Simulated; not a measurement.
# F4GeH2: reaction (ligand exchange)

Wanted: the energy profile along the reaction (ligand exchange), from relaxed end points and a band of images. Meant to form: Ge1–F6, H7–H2; to break: Ge1–H2, H7–F6. The start is a guess near the saddle point, from which both ends are pulled out.

Method: RKS PBE/def2-SVP.

### Step 1. The system as given

Bond lengths: Ge1–F3 1.680 Å, Ge1–F4 1.679 Å, Ge1–F5 1.679 Å, Ge1–F6 1.980 Å. Angles: F3–Ge1–F4 109.5°, F3–Ge1–F5 109.5°, F3–Ge1–F6 178.9°, F4–Ge1–F5 109.5°, F4–Ge1–F6 70.0°, F5–Ge1–F6 70.0°.

Structure file:

```xyz
7

Ge    0.0000    0.0000    0.0000
H     0.0000    0.0000    1.9000
F     1.5842    0.0000   -0.5594
F    -0.7913    1.3709   -0.5594
F    -0.7913   -1.3709   -0.5594
F    -1.8790    0.0000    0.6243
H    -1.0089    0.0000    1.7574
```

### Step 2. Pulling towards end A

Springs on the bonds that form and break draw the guess towards this end; the thresholds are loose.

Contents of input.yaml:

```yaml
crystal:
  periodic: [false, false, false]
  atoms:
    - { symbol: Ge, position_ang: [0.0, 0.0, 0.0] }
    - { symbol: H, position_ang: [0.0, 0.0, 1.9] }
    - { symbol: F, position_ang: [1.5842, 0.0, -0.5594] }
    - { symbol: F, position_ang: [-0.7913, 1.3709, -0.5594] }
    - { symbol: F, position_ang: [-0.7913, -1.3709, -0.5594] }
    - { symbol: F, position_ang: [-1.879, 0.0, 0.6243] }
    - { symbol: H, position_ang: [-1.0089, 0.0, 1.7574] }
basis:
  gaussian: { orbitals: def2-SVP }
hamiltonian:
  xc: pbe
relax:
  f_tol: 0.15
  max_steps: 25
  restrain:
    - { distance: [0, 5], at: 2.88, k: 30.0 }
    - { distance: [6, 1], at: 1.86, k: 30.0 }
    - { distance: [0, 1], at: 1.55, k: 30.0 }
    - { distance: [6, 5], at: 0.92, k: 30.0 }
```

On the command line:

```sh
$ dft run input.yaml --threads 2 --pin off --max-ram 3072MiB --backend cpu --events-out ev --progress --plain --runs-dir out
```

What it wrote:

```text
Warning: RAYON_NUM_THREADS=2 ignored (pool sized by the plan → 2); use --threads N
The last accepted step is kept in <dir> (removed where the run ends without a failure and the disk answers)
Engine: dft, aarch64-unknown-linux-gnu
Functional definition: PBE
  parameter kappa = 0.804
  parameter beta = 0.06672455060314922
  exchange = pbe_x(kappa = kappa, mu = beta*pi^2/3)
  correlation = pbe_c(beta = beta)
1059 factors; their error is unknown
mean field evaluation 1: about -67375.7109 eV, gradient 6.9e1 eV
mean field evaluation 2: about -67278.1967 eV, gradient 2.2e2 eV
mean field evaluation 4: about -67383.0318 eV, gradient 1.1e1 eV
mean field evaluation 8: about -67383.2204 eV, gradient 2.4e-1 eV
mean field evaluation 16: about -67383.1444 eV, gradient 1.5e-4 eV
mean field -67383.14437410 eV, -2476.2848818126 hartree, gradient 1.4e-5 eV, S^2 0.000000; 0 other end points of the search recorded, 0 dependent functions left out
the calculation of the forces begins
reference -67383.14440256 eV, -2476.2848828585 hartree; 35, 35 occupied and 63, 63 virtual orbitals, 1059 factors
relax step   1: F+E_penalty+E_count = -67383.14437410 eV  Δ(F+E_penalty+E_count) = +0.000e0 eV  max|allowed force component| = 4.317e0 eV/Å  E_restraint = 28.47919226 eV  max|allowed force component, restraints' pulls added| = 3.486e1 eV/Å  Δτ_max = 0.0000 Å  (31 SCF iters, accepted)
  distance Ge 0 - F 5 = 1.9800 Å
  distance H 6 - H 1 = 1.0189 Å
  distance Ge 0 - H 1 = 1.9000 Å
  distance H 6 - F 5 = 1.4286 Å
these checks for a lower state are left out or cut short: starts, cluster_reference, orbital_swaps, neighbouring_geometries, increment
1059 factors; their error is unknown
mean field -67384.19528390 eV, -2476.3235020353 hartree, gradient 1.3e-5 eV, S^2 0.000000; 0 other end points of the search recorded, 0 dependent functions left out
the calculation of the forces begins
reference -67384.19531218 eV, -2476.3235030745 hartree; 35, 35 occupied and 63, 63 virtual orbitals, 1059 factors
relax step   2: F+E_penalty+E_count = -67384.19528390 eV  Δ(F+E_penalty+E_count) = -1.051e0 eV  max|allowed force component| = 4.602e0 eV/Å  E_restraint = 13.76921643 eV  max|allowed force component, restraints' pulls added| = 2.439e1 eV/Å  Δτ_max = 0.1950 Å  (36 SCF iters, accepted)
  distance Ge 0 - F 5 = 2.1888 Å
  distance H 6 - H 1 = 1.3301 Å
  distance Ge 0 - H 1 = 1.8108 Å
  distance H 6 - F 5 = 1.2223 Å
these checks for a lower state are left out or cut short: starts, cluster_reference, orbital_swaps, neighbouring_geometries, increment
1059 factors; their error is unknown
mean field evaluation 32: about -67385.2914 eV, gradient 7.5e-3 eV
mean field -67385.22067670 eV, -2476.3611845257 hartree, gradient 1.5e-5 eV, S^2 0.000000; 0 other end points of the search recorded, 0 dependent functions left out
the calculation of the forces begins
reference -67385.22070472 eV, -2476.3611855555 hartree; 35, 35 occupied and 63, 63 virtual orbitals, 1059 factors
relax step   3: F+E_penalty+E_count = -67385.22067670 eV  Δ(F+E_penalty+E_count) = -1.025e0 eV  max|allowed force component| = 5.863e0 eV/Å  E_restraint = 4.64747522 eV  max|allowed force component, restraints' pulls added| = 1.193e1 eV/Å  Δτ_max = 0.1948 Å  (35 SCF iters, accepted)
  distance Ge 0 - F 5 = 2.4179 Å
  distance H 6 - H 1 = 1.6092 Å
  distance Ge 0 - H 1 = 1.7058 Å
  distance H 6 - F 5 = 1.0156 Å
these checks for a lower state are left out or cut short: starts, cluster_reference, orbital_swaps, neighbouring_geometries, increment
1059 factors; their error is unknown
mean field -67385.75059649 eV, -2476.3806587189 hartree, gradient 5.2e-5 eV, S^2 0.000000; 0 other end points of the search recorded, 0 dependent functions left out
the calculation of the forces begins
reference -67385.75062436 eV, -2476.3806597431 hartree; 35, 35 occupied and 63, 63 virtual orbitals, 1059 factors
relax step   4: F+E_penalty+E_count = -67385.75059649 eV  Δ(F+E_penalty+E_count) = -5.299e-1 eV  max|allowed force component| = 4.611e0 eV/Å  E_restraint = 0.76682899 eV  max|allowed force component, restraints' pulls added| = 6.802e0 eV/Å  Δτ_max = 0.1937 Å  (33 SCF iters, accepted)
  distance Ge 0 - F 5 = 2.6646 Å
  distance H 6 - H 1 = 1.8082 Å
  distance Ge 0 - H 1 = 1.5952 Å
  distance H 6 - F 5 = 0.9225 Å
these checks for a lower state are left out or cut short: starts, cluster_reference, orbital_swaps, neighbouring_geometries, increment
1059 factors; their error is unknown
mean field -67386.13573121 eV, -2476.3948121588 hartree, gradient 1.2e-5 eV, S^2 0.000000; 0 other end points of the search recorded, 0 dependent functions left out
the calculation of the forces begins
reference -67386.13575931 eV, -2476.3948131913 hartree; 35, 35 occupied and 63, 63 virtual orbitals, 1059 factors
relax step   5: F+E_penalty+E_count = -67386.13573121 eV  Δ(F+E_penalty+E_count) = -3.851e-1 eV  max|allowed force component| = 1.632e0 eV/Å  E_restraint = 0.01224806 eV  max|allowed force component, restraints' pulls added| = 1.061e0 eV/Å  Δτ_max = 0.1965 Å  (31 SCF iters, accepted)
  distance Ge 0 - F 5 = 2.8576 Å
  distance H 6 - H 1 = 1.8775 Å
  distance Ge 0 - H 1 = 1.5492 Å
  distance H 6 - F 5 = 0.9226 Å
these checks for a lower state are left out or cut short: starts, cluster_reference, orbital_swaps, neighbouring_geometries, increment
1059 factors; their error is unknown
mean field -67386.24744731 eV, -2476.3989176496 hartree, gradient 6.4e-6 eV, S^2 0.000000; 0 other end points of the search recorded, 0 dependent functions left out
the calculation of the forces begins
reference -67386.24747554 eV, -2476.3989186870 hartree; 35, 35 occupied and 63, 63 virtual orbitals, 1059 factors
relax step   6: F+E_penalty+E_count = -67386.24744731 eV  Δ(F+E_penalty+E_count) = -1.117e-1 eV  max|allowed force component| = 6.351e-1 eV/Å  E_restraint = 0.01486549 eV  max|allowed force component, restraints' pulls added| = 6.546e-1 eV/Å  Δτ_max = 0.1939 Å  (31 SCF iters, accepted)
  distance Ge 0 - F 5 = 2.8807 Å
  distance H 6 - H 1 = 1.8869 Å
  distance Ge 0 - H 1 = 1.5499 Å
  distance H 6 - F 5 = 0.9364 Å
these checks for a lower state are left out or cut short: starts, cluster_reference, orbital_swaps, neighbouring_geometries, increment
1059 factors; their error is unknown
mean field evaluation 64: about -67386.2580 eV, gradient 2.1e-1 eV
mean field -67386.25824251 eV, -2476.3993143658 hartree, gradient 5.7e-6 eV, S^2 0.000000; 0 other end points of the search recorded, 0 dependent functions left out
the calculation of the forces begins
reference -67386.25827098 eV, -2476.3993154122 hartree; 35, 35 occupied and 63, 63 virtual orbitals, 1059 factors
relax step   7: F+E_penalty+E_count = -67386.25824251 eV  Δ(F+E_penalty+E_count) = -1.080e-2 eV  max|allowed force component| = 4.186e-1 eV/Å  E_restraint = 0.00175839 eV  max|allowed force component, restraints' pulls added| = 3.018e-1 eV/Å  Δτ_max = 0.1388 Å  (31 SCF iters, accepted)
  distance Ge 0 - F 5 = 2.8760 Å
  distance H 6 - H 1 = 1.8651 Å
  distance Ge 0 - H 1 = 1.5461 Å
  distance H 6 - F 5 = 0.9278 Å
these checks for a lower state are left out or cut short: starts, cluster_reference, orbital_swaps, neighbouring_geometries, increment
1059 factors; their error is unknown
mean field -67386.26482568 eV, -2476.3995562931 hartree, gradient 5.0e-5 eV, S^2 0.000000; 0 other end points of the search recorded, 0 dependent functions left out
the calculation of the forces begins
reference -67386.26485406 eV, -2476.3995573359 hartree; 35, 35 occupied and 63, 63 virtual orbitals, 1059 factors
relax step   8: F+E_penalty+E_count = -67386.26482568 eV  Δ(F+E_penalty+E_count) = -6.583e-3 eV  max|allowed force component| = 2.771e-1 eV/Å  E_restraint = 0.00284871 eV  max|allowed force component, restraints' pulls added| = 8.564e-2 eV/Å  Δτ_max = 0.0346 Å  (25 SCF iters, accepted)
  distance Ge 0 - F 5 = 2.8781 Å
  distance H 6 - H 1 = 1.8665 Å
  distance Ge 0 - H 1 = 1.5453 Å
  distance H 6 - F 5 = 0.9311 Å
1059 factors; their error is unknown
mean field -67386.26482568 eV, -2476.3995562931 hartree, gradient 5.0e-5 eV, S^2 0.000000; 1 other end points of the search recorded, 0 dependent functions left out
the calculation of the forces begins
reference -67386.26485406 eV, -2476.3995573359 hartree; 35, 35 occupied and 63, 63 virtual orbitals, 1059 factors
Total energy: -67386.26485406 eV, -2476.3995573359 hartree
Atom 0 at     0.193666     0.000000    -0.064422 Å, force    -0.145026     0.000000     0.134661 eV/Å
Atom 1 at     0.098565     0.000000     1.477981 Å, force     0.229388    -0.000000    -0.189538 eV/Å
Atom 2 at     1.858066    -0.000000    -0.555174 Å, force     0.007153    -0.000000     0.015028 eV/Å
Atom 3 at    -0.508742     1.403696    -0.792165 Å, force     0.017953     0.004749     0.009590 eV/Å
Atom 4 at    -0.508742    -1.403696    -0.792165 Å, force     0.017953    -0.004749     0.009590 eV/Å
Atom 5 at    -2.327158    -0.000000     1.324362 Å, force    -0.136600    -0.000000    -0.256403 eV/Å
Atom 6 at    -1.691956     0.000000     2.005083 Å, force     0.009178     0.000000     0.277074 eV/Å
Dipole moment:     0.081382     0.000000     0.710462 e Å
```

Wall time 15 s (2 threads of Arm Neoverse V1, shared host); peak memory 0.14 GiB.

The steps of the relaxation:

```
step  energy from step 1 (eV)  largest force component (eV/Å)
   1                   0.0000                          4.3174
   2                  -1.0509                          4.6020
   3                  -2.0763                          5.8628
   4                  -2.6062                          4.6108
   5                  -2.9914                          1.6317
   6                  -3.1031                          0.6351
   7                  -3.1139                          0.4186
   8                  -3.1205                          0.2771
```

Step 1 is the start. Energies and forces in the table leave out the springs, which the log lists apart; the run stops on the force with the springs' pull added.

After: Bond lengths: Ge1–H2 1.545 Å, Ge1–F3 1.735 Å, Ge1–F4 1.730 Å, Ge1–F5 1.730 Å, F6–H7 0.931 Å. Angles: H2–Ge1–F3 110.0°, H2–Ge1–F4 113.3°, H2–Ge1–F5 113.3°, F3–Ge1–F4 105.7°, F3–Ge1–F5 105.7°, F4–Ge1–F5 108.5°.

Pairs that crossed the distance rule for bonds on the way: came closer Ge1–H2, F6–H7; moved apart Ge1–F6.

### Step 3. End point A

It starts where the restrained run ended.

Contents of input.yaml:

```yaml
crystal:
  periodic: [false, false, false]
  atoms:
    - { symbol: Ge, position_ang: [0.193666, 0.0, -0.064422] }
    - { symbol: H, position_ang: [0.098565, 0.0, 1.477981] }
    - { symbol: F, position_ang: [1.858066, 0.0, -0.555174] }
    - { symbol: F, position_ang: [-0.508742, 1.403696, -0.792165] }
    - { symbol: F, position_ang: [-0.508742, -1.403696, -0.792165] }
    - { symbol: F, position_ang: [-2.327158, 0.0, 1.324362] }
    - { symbol: H, position_ang: [-1.691956, 0.0, 2.005083] }
basis:
  gaussian: { orbitals: def2-SVP }
hamiltonian:
  xc: pbe
relax:
  f_tol: 0.03
  max_steps: 50
output:
  orbitals: {}
```

On the command line:

```sh
$ dft run input.yaml --threads 2 --pin off --max-ram 3072MiB --backend cpu --events-out ev --progress --plain --runs-dir out
```

What it wrote, cut to the lines that bear on the results:

```text
Warning: RAYON_NUM_THREADS=2 ignored (pool sized by the plan → 2); use --threads N
[...]
[... 1 set-up line as earlier in the session ...]
[...]
1059 factors; their error is unknown
[...]
mean field -67386.26480938 eV, -2476.3995556938 hartree, gradient 1.6e-5 eV, S^2 0.000000; 0 other end points of the search recorded, 0 dependent functions left out
[...]
reference -67386.26483789 eV, -2476.3995567418 hartree; 35, 35 occupied and 63, 63 virtual orbitals, 1059 factors
[...]
relax step  17: F+E_penalty+E_count = -67386.40187449 eV  Δ(F+E_penalty+E_count) = -1.065e-2 eV  max|allowed force component| = 2.318e-1 eV/Å  Δτ_max = 0.0750 Å  (27 SCF iters, accepted)
[...]
1059 factors; their error is unknown
mean field -67386.41896547 eV, -2476.4052208257 hartree, gradient 8.3e-6 eV, S^2 0.000000; 0 other end points of the search recorded, 0 dependent functions left out
[...]
reference -67386.41899575 eV, -2476.4052219385 hartree; 35, 35 occupied and 63, 63 virtual orbitals, 1059 factors
```

(Continued in part 2 of 4.)
